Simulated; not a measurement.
## CH3AsOS2, SMILES SSC1O[AsH]1: a geometry optimisation, step by step

Computed with an electronic-structure code through its Python package.

Typed at the interpreter:
```pycon
>>> import dft as az
>>> import numpy as np
>>> system = (
...     az.Crystal.molecule()
...     .atom("S", (-1.2824, 1.3188, 1.1835))
...     .atom("S", (0.0839, 1.2946, -0.4155))
...     .atom("C", (0.5744, -0.3892, -0.0015))
...     .atom("O", (1.3738, -0.9608, -1.0111))
...     .atom("As", (-0.403, -1.7939, -0.9032))
...     .atom("H", (-0.3799, 1.8989, 2.0683))
...     .atom("H", (1.0757, -0.609, 1.0101))
...     .atom("H", (-0.9502, -0.8166, -1.9865))
... )
>>> setup = (
...     system.calculation()
...     .basis(gaussian="def2-SVP")
...     .functional("pbe0")
... )
>>> symbols = [site.symbol for site in system.cartesian_sites]
>>> start = np.array([site.position_ang for site in system.cartesian_sites], dtype=float)
>>> def progress(event):
...     if event["event"] == "relax_step":
...         row = event["data"]
...         print(f"step {row['step']:3d}  E = {row['lagrangian_ev']:.6f} eV  max force {row['allowed_force_max_ev_ang']:.4f} eV/A")
...
>>> r = setup.relax(force_tolerance=0.005).session().plan().execute(on_event=progress).report
step   1  E = -85608.193207 eV  max force 2.4604 eV/A
step   2  E = -85608.522566 eV  max force 1.2576 eV/A
step   3  E = -85608.599603 eV  max force 0.4878 eV/A
step   4  E = -85608.612668 eV  max force 0.1489 eV/A
step   5  E = -85608.614384 eV  max force 0.1116 eV/A
step   6  E = -85608.615317 eV  max force 0.0706 eV/A
step   7  E = -85608.615293 eV  max force 0.1238 eV/A
step   8  E = -85608.615969 eV  max force 0.0120 eV/A
step   9  E = -85608.616039 eV  max force 0.0068 eV/A
step  10  E = -85608.616036 eV  max force 0.0130 eV/A
step  11  E = -85608.616047 eV  max force 0.0019 eV/A
>>> end = np.array(r["positions_ang"])
>>> print("reference energy %16.6f eV" % r["reference_energy_ev"])
reference energy    -85608.616069 eV
>>> print("total energy     %16.6f eV" % r["free_energy_ev"])
total energy        -85608.616069 eV
>>> print("occupied (up, down):", r["n_occupied"], " virtual:", r["n_virtual"], " frozen:", r["n_frozen"])
occupied (up, down): [41, 41]  virtual: [70, 70]  frozen: 0
>>> print("bond        before    after (A)")
bond        before    after (A)
>>> for i, j in [(0, 1), (0, 5), (1, 2), (2, 3), (2, 4), (2, 6), (3, 4), (4, 7)]:
...     d0, d1 = (np.linalg.norm(xyz[i] - xyz[j]) for xyz in (start, end))
...     print(f"{symbols[i]}{i}-{symbols[j]}{j}".ljust(10), f"{d0:8.4f} {d1:8.4f}")
...
S0-S1        2.1034   2.0653
S0-H5        1.3906   1.3562
S1-C2        1.8020   1.8094
C2-O3        1.4089   1.3629
C2-As4       1.9343   1.9598
C2-H6        1.1502   1.1031
O3-As4       1.9654   1.8825
As4-H7       1.5582   1.5321
```

Reading the output:
- Total energies depend on the basis set; only differences at equal settings carry meaning.
- The end point is the stationary point reached from this start; no frequency run checks that it is a minimum, and the basis set is modest.
- Hardware and time: 76 s on 1 thread of Arm Neoverse V2 (shared host), peak memory 0.35 GiB.

(Lines on the test bed's own set-up are left out of the output.)
